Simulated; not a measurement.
# W18S35 defect cell: relaxing the atoms and single point

Aim: for W18S35 defect cell, 2 runs in a chain (relaxing the atoms and single point).

Computed with an electronic-structure code (DFT PBE, scalar-relativistic, plane waves, PAW, and further levels as typed in the inputs, unless a step's input says otherwise).

## Step 1: The starting structure

It takes space group P3m1 (No. 156, trigonal). Conventional cell: a = 9.540 Å, b = 9.540 Å, c = 12.500 Å, α = 90.00°, β = 90.00°, γ = 120.00°. W (site symmetry 3m) has 6 S at 2.41 Å in its first shell of neighbours. Around W (site symmetry m) lie 5 S at 2.41 Å. W (site symmetry 1) is surrounded by 6 S at 2.41 Å. W (site symmetry m) is surrounded by 6 S at 2.41 Å. S (site symmetry m) is surrounded by 3 W at 2.41 Å. Only part of the 20 independent sites is listed.

Structure file:

```
W S
1.0
     9.54000    0.00000    0.00000
    -4.77000    8.26188    0.00000
     0.00000    0.00000   12.50000
W S
18 35
Direct
  0.11111 0.22222 0.25000
  0.22222 0.11111 0.75000
  0.11111 0.55556 0.25000
  0.22222 0.44444 0.75000
  0.11111 0.88889 0.25000
  0.22222 0.77778 0.75000
  0.44444 0.22222 0.25000
  0.55556 0.11111 0.75000
  0.44444 0.55556 0.25000
  0.55556 0.44444 0.75000
  0.44444 0.88889 0.25000
  0.55556 0.77778 0.75000
  0.77778 0.22222 0.25000
  0.88889 0.11111 0.75000
  0.77778 0.55556 0.25000
  0.88889 0.44444 0.75000
  0.77778 0.88889 0.25000
  0.88889 0.77778 0.75000
  0.22222 0.11111 0.12500
  0.11111 0.22222 0.87500
  0.22222 0.11111 0.37500
  0.11111 0.55556 0.62500
  0.22222 0.44444 0.12500
  0.11111 0.55556 0.87500
  0.22222 0.44444 0.37500
  0.11111 0.88889 0.62500
  0.22222 0.77778 0.12500
  0.11111 0.88889 0.87500
  0.22222 0.77778 0.37500
  0.44444 0.22222 0.62500
  0.55556 0.11111 0.12500
  0.44444 0.22222 0.87500
  0.55556 0.11111 0.37500
  0.44444 0.55556 0.62500
  0.55556 0.44444 0.12500
  0.44444 0.55556 0.87500
  0.55556 0.44444 0.37500
  0.44444 0.88889 0.62500
  0.55556 0.77778 0.12500
  0.44444 0.88889 0.87500
  0.55556 0.77778 0.37500
  0.77778 0.22222 0.62500
  0.88889 0.11111 0.12500
  0.77778 0.22222 0.87500
  0.88889 0.11111 0.37500
  0.77778 0.55556 0.62500
  0.88889 0.44444 0.12500
  0.77778 0.55556 0.87500
  0.88889 0.44444 0.37500
  0.77778 0.88889 0.62500
  0.88889 0.77778 0.12500
  0.77778 0.88889 0.87500
  0.88889 0.77778 0.37500
```

## Step 2: Relaxing the atoms: W18S35 defect cell, no spin

File input.yaml:

```yaml
crystal:
  lattice:
    - [9.54, 0.0, 0.0]
    - [-4.77, 8.26188235, 0.0]
    - [0.0, 0.0, 12.5]
  atoms:
    - { symbol: W, position: [0.111111111, 0.222222222, 0.25] }
    - { symbol: W, position: [0.222222222, 0.111111111, 0.75] }
    - { symbol: W, position: [0.111111111, 0.555555556, 0.25] }
    - { symbol: W, position: [0.222222222, 0.444444444, 0.75] }
    - { symbol: W, position: [0.111111111, 0.888888889, 0.25] }
    - { symbol: W, position: [0.222222222, 0.777777778, 0.75] }
    - { symbol: W, position: [0.444444444, 0.222222222, 0.25] }
    - { symbol: W, position: [0.555555556, 0.111111111, 0.75] }
    - { symbol: W, position: [0.444444444, 0.555555556, 0.25] }
    - { symbol: W, position: [0.555555556, 0.444444444, 0.75] }
    - { symbol: W, position: [0.444444444, 0.888888889, 0.25] }
    - { symbol: W, position: [0.555555556, 0.777777778, 0.75] }
    - { symbol: W, position: [0.777777778, 0.222222222, 0.25] }
    - { symbol: W, position: [0.888888889, 0.111111111, 0.75] }
    - { symbol: W, position: [0.777777778, 0.555555556, 0.25] }
    - { symbol: W, position: [0.888888889, 0.444444444, 0.75] }
    - { symbol: W, position: [0.777777778, 0.888888889, 0.25] }
    - { symbol: W, position: [0.888888889, 0.777777778, 0.75] }
    - { symbol: S, position: [0.222222222, 0.111111111, 0.125] }
    - { symbol: S, position: [0.111111111, 0.222222222, 0.875] }
    - { symbol: S, position: [0.222222222, 0.111111111, 0.375] }
    - { symbol: S, position: [0.111111111, 0.555555556, 0.625] }
    - { symbol: S, position: [0.222222222, 0.444444444, 0.125] }
    - { symbol: S, position: [0.111111111, 0.555555556, 0.875] }
    - { symbol: S, position: [0.222222222, 0.444444444, 0.375] }
    - { symbol: S, position: [0.111111111, 0.888888889, 0.625] }
    - { symbol: S, position: [0.222222222, 0.777777778, 0.125] }
    - { symbol: S, position: [0.111111111, 0.888888889, 0.875] }
    - { symbol: S, position: [0.222222222, 0.777777778, 0.375] }
    - { symbol: S, position: [0.444444444, 0.222222222, 0.625] }
    - { symbol: S, position: [0.555555556, 0.111111111, 0.125] }
    - { symbol: S, position: [0.444444444, 0.222222222, 0.875] }
    - { symbol: S, position: [0.555555556, 0.111111111, 0.375] }
    - { symbol: S, position: [0.444444444, 0.555555556, 0.625] }
    - { symbol: S, position: [0.555555556, 0.444444444, 0.125] }
    - { symbol: S, position: [0.444444444, 0.555555556, 0.875] }
    - { symbol: S, position: [0.555555556, 0.444444444, 0.375] }
    - { symbol: S, position: [0.444444444, 0.888888889, 0.625] }
    - { symbol: S, position: [0.555555556, 0.777777778, 0.125] }
    - { symbol: S, position: [0.444444444, 0.888888889, 0.875] }
    - { symbol: S, position: [0.555555556, 0.777777778, 0.375] }
    - { symbol: S, position: [0.777777778, 0.222222222, 0.625] }
    - { symbol: S, position: [0.888888889, 0.111111111, 0.125] }
    - { symbol: S, position: [0.777777778, 0.222222222, 0.875] }
    - { symbol: S, position: [0.888888889, 0.111111111, 0.375] }
    - { symbol: S, position: [0.777777778, 0.555555556, 0.625] }
    - { symbol: S, position: [0.888888889, 0.444444444, 0.125] }
    - { symbol: S, position: [0.777777778, 0.555555556, 0.875] }
    - { symbol: S, position: [0.888888889, 0.444444444, 0.375] }
    - { symbol: S, position: [0.777777778, 0.888888889, 0.625] }
    - { symbol: S, position: [0.888888889, 0.777777778, 0.125] }
    - { symbol: S, position: [0.777777778, 0.888888889, 0.875] }
    - { symbol: S, position: [0.888888889, 0.777777778, 0.375] }
scf:
  occupations: { method: gaussian, width: 0.02 }
output:
  forces: true
  stress: false
  eigenvalues: true
kpoints:
  mp_grid: { grid: [2, 2, 1] }
relax:
  f_tol: 0.02
  max_steps: 60
```

Started as:

```bash
$ dft run input.yaml --threads 8 --pin off --max-ram 49152MiB --backend cpu --events-out ev --progress --plain --runs-dir out
```

What it wrote:

```text
Warning: RAYON_NUM_THREADS=8 ignored (pool sized by the plan → 8); use --threads N
Engine: dft, aarch64-unknown-linux-gnu
Pseudopotentials: kind: paw
Pseudopotential: W, paw, valence charge 14, recommended cutoff 420 eV (normal), W.paw
Pseudopotential: S, paw, valence charge 6, recommended cutoff 420 eV (normal), S.paw
Functional definition: PBE
  parameter kappa = 0.804
  parameter beta = 0.06672455060314922
  exchange = pbe_x(kappa = kappa, mu = beta*pi^2/3)
  correlation = pbe_c(beta = beta)
Crystal: 53 atoms, lattice volume = 985.229 Å³
Basis set: ecut = 420 eV, 19181 PW (Γ), exchange–correlation on 128×128×180 points (8 copies of the dense FFT grid, shifted against one another)
Bands: 284, of which v1, the nominal top of the filled ones, is band 231 counted from 1 (230 counted from 0)
Symmetry: 6 space group operations
Space group: P3m1 (ITA 156), of the structure as read, at distance tolerance 1.0e-4 Å
k-points: 2 of 4
Non-local potential: W, projectors of the file, l = 0: 3, l = 1: 2, l = 2: 2, l = 3: 1
Non-local potential: S, projectors of the file, l = 0: 2, l = 1: 2, l = 2: 2
PAW form: soft (Blöchl's): semilocal exchange-correlation on the pseudo side does not see the compensation charge
PAW one-centre angular grid: W, 590 points (default); XC on 64 Gauss nodes
PAW one-centre angular grid: S, 110 points (default); XC on 64 Gauss nodes
Initial density: superposition of atomic densities (neutral atoms: chi_scale 0, normalization atom), corrected by the library's trained network
Initial wavefunctions: pseudopotential atomic-orbital guess
Functional: x = pbe(κ = 0.804, μ = 0.2195149727645171), c = pbe(β = 0.06672455060314922)
SCF iter   1: F=—  HF=-218539.895644 eV  |F-HF|=—  |Δ(HF+E_count)|=         —  Δρ=5.56e-3  dr2=2.43e-1  ethr=1.77e-3  ⟨swp⟩=7.0  Hψ=2279  notcnv=0  defer=13
preconditioner: auto → Resta (q_TF=auto, 2.405 Å⁻¹)  ε∞=7.5  [insulator: Δε(μ)=0.707 eV  Ē_g=8.245 eV  σ=0.020 eV  W_gap=1.00  n_scr=236 (ndim 8)  ℏωp=21.1 eV  f_vac=0.033  D(μ)=0.00/eV (n_scr^D=0)  ε∞_Penn≈7.5]
SCF iter   2: F=—  HF=-218539.911304 eV  |F-HF|=—  |Δ(HF+E_count)|=   1.57e-2  Δρ=2.99e-3  dr2=5.07e-2  ethr=5.25e-5  ⟨swp⟩=2.5  Hψ=845  notcnv=0  defer=96
SCF iter   3: F=—  HF=-218539.938491 eV  |F-HF|=—  |Δ(HF+E_count)|=   2.72e-2  Δρ=1.34e-3  dr2=1.44e-2  ethr=1.10e-5  ⟨swp⟩=2.0  Hψ=728  notcnv=0  defer=96
SCF iter   4: F=—  HF=-218539.944892 eV  |F-HF|=—  |Δ(HF+E_count)|=   6.40e-3  Δρ=3.50e-4  dr2=4.24e-3  ethr=3.12e-6  ⟨swp⟩=2.0  Hψ=738  notcnv=0  defer=96
SCF iter   5: F=—  HF=-218539.946630 eV  |F-HF|=—  |Δ(HF+E_count)|=   1.74e-3  Δρ=1.45e-4  dr2=4.65e-4  ethr=9.18e-7  ⟨swp⟩=2.0  Hψ=709  notcnv=0  defer=96
SCF iter   6: F=—  HF=-218539.946766 eV  |F-HF|=—  |Δ(HF+E_count)|=   1.36e-4  Δρ=6.52e-5  dr2=1.20e-4  ethr=1.01e-7  ⟨swp⟩=3.0  Hψ=745  notcnv=0  defer=96
SCF iter   7: F=—  HF=-218539.946818 eV  |F-HF|=—  |Δ(HF+E_count)|=   5.25e-5  Δρ=4.76e-5  dr2=7.35e-5  ethr=2.60e-8  ⟨swp⟩=3.0  Hψ=806  notcnv=0  defer=96
SCF iter   8: F=-218539.946826 eV  HF=-218539.946824 eV  |F-HF|=1.52e-6  |Δ(HF+E_count)|=   5.57e-6  Δρ=1.78e-5  dr2=8.45e-6  ethr=2.16e-9  ⟨swp⟩=10.0  Hψ=2940  notcnv=0
SCF 1 converged in 8 iterations: F = -218539.946826 eV  dr2 = 8.45e-6
relax step   1: F+E_penalty+E_count = -218539.94682554 eV  Δ(F+E_penalty+E_count) = +0.000e0 eV  max|allowed force component| = 7.520e-1 eV/Å  Δτ_max = 0.0000 Å  (8 SCF iters, dr2 threshold 1.00e-5 eV, accepted)
[... 13 lines left out ...]
relax step   2: F+E_penalty+E_count = -218539.75573849 eV  Δ(F+E_penalty+E_count) = +1.911e-1 eV  max|allowed force component| = 1.375e0 eV/Å  Δτ_max = 0.1595 Å  (8 SCF iters, dr2 threshold 3.53e-5 eV, rejected (line search))
[... 24 lines left out ...]
relax step   4: F+E_penalty+E_count = -218540.14270535 eV  Δ(F+E_penalty+E_count) = -9.500e-3 eV  max|allowed force component| = 1.143e-1 eV/Å  Δτ_max = 0.0337 Å  (8 SCF iters, dr2 threshold 1.34e-6 eV, accepted)
[... 13 lines left out ...]
relax step   6: F+E_penalty+E_count = -218540.14403013 eV  Δ(F+E_penalty+E_count) = -5.815e-8 eV  max|allowed force component| = 6.379e-3 eV/Å  Δτ_max = 0.0000 Å  (3 SCF iters, accepted)
SCF converged after 3 iterations
Free energy (F): -218540.144030 eV
Harris-Foulkes:  -218540.144030 eV  (|F-HF|=5.15e-9)
Internal energy: -218540.144030 eV  (E = F + TS)
E sigma→0 (E₀):  -218540.144030 eV
Fermi energy:    11.373359 eV
--- Per-component energies (eV) ---
  E_band       = -3676.669290
  E_kinetic    = 11870.726884
  E_local      = -32930.733826  (includes V_loc(G=0)·N_el)
  E_nonlocal   = 1003.861203
  E_hartree    = 13090.016981
  E_xc         = -8215.185566
  E_vxc        = -7374.544650  (∫ρ·V_xc dr)
  E_paw        = -175135.330418  (= ΣΔE_a)
  E_vpaw       = -2426.018758  (= ΣTr[D̂ρ^β])
  E_aug_tail   = -0.001073  (compensation charges beyond the density's cutoff)
  E_ewald      = -28223.498216
  E_smearing   = -0.000000  (= −TS)
  E_closure    = 0.000000  (closes the sum)
  Σ components = -218540.144030   (vs F -218540.144030, Δ=0.00e0)
--- Forces (eV/Å), atoms counted from 1 ---
  atom   1  W      0.00000000     0.00000000     0.00186965
  atom   2  W     -0.00032762     0.00018915    -0.00637684
  atom   3  W     -0.00048085    -0.00000059     0.00054419
  atom   4  W     -0.00000000    -0.00037830    -0.00637684
  atom   5  W     -0.00024093    -0.00041613     0.00054419
  atom   6  W      0.00060873     0.00035145    -0.00123747
  atom   7  W      0.00023991     0.00041672     0.00054419
  atom   8  W     -0.00000000    -0.00070291    -0.00123747
  atom   9  W      0.00048085    -0.00000059     0.00054419
  atom  10  W     -0.00196910    -0.00113686    -0.00286216
  atom  11  W      0.00000000     0.00000000    -0.00024672
  atom  12  W     -0.00060873     0.00035145    -0.00123747
  atom  13  W     -0.00023991     0.00041672     0.00054419
  atom  14  W      0.00032762     0.00018915    -0.00637684
  atom  15  W      0.00000000     0.00000000     0.00018000
  atom  16  W      0.00196910    -0.00113686    -0.00286216
  atom  17  W      0.00024093    -0.00041613     0.00054419
  atom  18  W      0.00000000     0.00227372    -0.00286216
  atom  19  S      0.00091777    -0.00052988    -0.00045817
  atom  20  S      0.00000000    -0.00000000    -0.00022201
  atom  21  S     -0.00035607     0.00020558    -0.00087133
  atom  22  S      0.00179660    -0.00202609     0.00229955
  atom  23  S      0.00000000     0.00105975    -0.00045817
  atom  24  S     -0.00254701     0.00360555     0.00173202
  atom  25  S      0.00000000    -0.00041115    -0.00087133
  atom  26  S     -0.00085635     0.00256894     0.00229955
  atom  27  S      0.00071630     0.00041355    -0.00012331
  atom  28  S      0.00184899    -0.00400855     0.00173202
  atom  29  S     -0.00048020    -0.00027724    -0.00037163
  atom  30  S     -0.00265294    -0.00054285     0.00229955
  atom  31  S      0.00000000    -0.00082711    -0.00012331
  atom  32  S      0.00439600     0.00040300     0.00173202
  atom  33  S      0.00000000     0.00055449    -0.00037163
  atom  34  S     -0.00179660    -0.00202609     0.00229955
  atom  35  S     -0.00003967    -0.00002290    -0.00004680
  atom  36  S      0.00254701     0.00360555     0.00173202
  atom  37  S      0.00010759     0.00006212    -0.00020483
  atom  38  S      0.00000000    -0.00000000     0.00162055
  atom  39  S     -0.00071630     0.00041355    -0.00012331
  atom  40  S      0.00000000    -0.00000000     0.00162857
  atom  41  S      0.00048020    -0.00027724    -0.00037163
  atom  42  S      0.00265294    -0.00054285     0.00229955
  atom  43  S     -0.00091777    -0.00052988    -0.00045817
  atom  44  S     -0.00439600     0.00040300     0.00173202
  atom  45  S      0.00035607     0.00020558    -0.00087133
  atom  46  S      0.00000000    -0.00000000     0.00113925
  atom  47  S      0.00003967    -0.00002290    -0.00004680
  atom  48  S      0.00000000    -0.00000000     0.00435079
  atom  49  S     -0.00010759     0.00006212    -0.00020483
  atom  50  S      0.00085635     0.00256894     0.00229955
  atom  51  S      0.00000000     0.00004580    -0.00004680
  atom  52  S     -0.00184899    -0.00400855     0.00173202
  atom  53  S      0.00000000    -0.00012423    -0.00020483
  max |Σ_I F_I| component: 1.17e-4 eV/Å
--- Band table (eV) ---
[... 2 lines left out ...]
--- Relaxed structure (6 steps of the walk, 5 accepted, 0 SCFs on fresh bases) ---
  F+E_penalty+E_count = -218540.14403013 eV   max|allowed force component| = 6.379e-3 eV/Å
  atoms:
    - { symbol: W, position: [0.1111111111111111, 0.2222222222222222, 0.25030025001188116] }
    - { symbol: W, position: [0.21827019425874214, 0.11506313907459115, 0.7516865102937659] }
    - { symbol: W, position: [0.11106201139949448, 0.5554492762689376, 0.25063143004589916] }
    - { symbol: W, position: [0.21827019425874214, 0.4365403885174843, 0.7516865102937659] }
    - { symbol: W, position: [0.11106201139949445, 0.8889460684638901, 0.25063143004589916] }
    - { symbol: W, position: [0.22239487428509755, 0.7778641038092154, 0.7471501384597136] }
    - { symbol: W, position: [0.4443872648694431, 0.2222713219338388, 0.25063143004589916] }
    - { symbol: W, position: [0.5554692295241177, 0.11093845904823571, 0.7471501384597136] }
    - { symbol: W, position: [0.444387264869443, 0.5554492762689376, 0.25063143004589916] }
    - { symbol: W, position: [0.5526776171085513, 0.4430054752209424, 0.7495507321746464] }
    - { symbol: W, position: [0.4444444444444444, 0.8888888888888888, 0.25074439170453544] }
    - { symbol: W, position: [0.5554692295241177, 0.7778641038092154, 0.7471501384597136] }
    - { symbol: W, position: [0.7778840570643958, 0.2222713219338388, 0.25063143004589916] }
    - { symbol: W, position: [0.8967929448158487, 0.11506313907459115, 0.7516865102937659] }
    - { symbol: W, position: [0.7777777777777778, 0.5555555555555556, 0.2507070570463427] }
    - { symbol: W, position: [0.8903278581123909, 0.4430054752209424, 0.7495507321746464] }
    - { symbol: W, position: [0.7778840570643958, 0.8889460684638901, 0.25063143004589916] }
    - { symbol: W, position: [0.8903278581123908, 0.7806557162247819, 0.7495507321746464] }
    - { symbol: S, position: [0.22226519911183454, 0.11106813422149873, 0.12503667218486963] }
    - { symbol: S, position: [0.1111111111111111, 0.2222222222222222, 0.8797240482215809] }
    - { symbol: S, position: [0.22194578103514695, 0.11138755229818637, 0.37606716641675486] }
    - { symbol: S, position: [0.11066990413491362, 0.548455093634487, 0.6242202558558643] }
    - { symbol: S, position: [0.22226519911183457, 0.44453039822366913, 0.12503667218486963] }
    - { symbol: S, position: [0.11397643604323976, 0.556058358044316, 0.8743569546066812] }
    - { symbol: S, position: [0.22194578103514695, 0.4438915620702939, 0.37606716641675486] }
    - { symbol: S, position: [0.11066990413491357, 0.89554814383376, 0.6242202558558643] }
    - { symbol: S, position: [0.22223030158042215, 0.7777818174568778, 0.1252112561777438] }
    - { symbol: S, position: [0.11397643604323981, 0.8912514113322572, 0.8743569546066812] }
    - { symbol: S, position: [0.22205307699205937, 0.7776932051626964, 0.3761096743044572] }
    - { symbol: S, position: [0.43778518949957324, 0.22266342919841972, 0.6242202558558643] }
    - { symbol: S, position: [0.5555515158764555, 0.11110303175291114, 0.1252112561777438] }
    - { symbol: S, position: [0.44208192200107627, 0.21935689729009356, 0.8743569546066812] }
    - { symbol: S, position: [0.5556401281706368, 0.11128025634127389, 0.3761096743044572] }
    - { symbol: S, position: [0.4377851894995733, 0.548455093634487, 0.6242202558558643] }
    - { symbol: S, position: [0.5556625298541573, 0.4444979315937454, 0.12512377800175478] }
    - { symbol: S, position: [0.4420819220010762, 0.556058358044316, 0.8743569546066812] }
    - { symbol: S, position: [0.5554575655755589, 0.4443954494544462, 0.3761019364145588] }
    - { symbol: S, position: [0.4444444444444444, 0.8888888888888888, 0.6214489837410361] }
    - { symbol: S, position: [0.5555515158764555, 0.7777818174568778, 0.1252112561777438] }
    - { symbol: S, position: [0.4444444444444444, 0.8888888888888888, 0.8717071260801832] }
    - { symbol: S, position: [0.5556401281706369, 0.7776932051626964, 0.3761096743044572] }
    - { symbol: S, position: [0.7848782396988464, 0.22266342919841972, 0.6242202558558643] }
    - { symbol: S, position: [0.8888029351096641, 0.11106813422149873, 0.12503667218486963] }
    - { symbol: S, position: [0.7772749752890173, 0.21935689729009356, 0.8743569546066812] }
    - { symbol: S, position: [0.8894417712630395, 0.11138755229818637, 0.37606716641675486] }
    - { symbol: S, position: [0.7777777777777778, 0.5555555555555556, 0.6250698516121201] }
    - { symbol: S, position: [0.8888354017395879, 0.4444979315937454, 0.12512377800175478] }
    - { symbol: S, position: [0.7777777777777778, 0.5555555555555556, 0.8739328552468583] }
    - { symbol: S, position: [0.8889378838788872, 0.4443954494544462, 0.3761019364145588] }
    - { symbol: S, position: [0.7848782396988465, 0.89554814383376, 0.6242202558558643] }
    - { symbol: S, position: [0.8888354017395879, 0.7776708034791759, 0.12512377800175478] }
    - { symbol: S, position: [0.7772749752890175, 0.8912514113322572, 0.8743569546066812] }
    - { symbol: S, position: [0.8889378838788871, 0.7778757677577745, 0.3761019364145588] }
```

Run time: 52 s. Hardware: 8 threads of Arm Neoverse V1, shared host; peak memory 2.8 GiB.

The steps of the relaxation:

```csv
step,energy from step 1 (eV/cell),largest force component (eV/Å)
1,0.0000,0.7520
2,0.1911,1.3749
3,-0.1864,0.1463
4,-0.1959,0.1143
5,-0.1972,0.0063
6,-0.1972,0.0064
```

Step 1 is the start. Step 2 was tried and not accepted.

(Continued in part 2 of 2.)
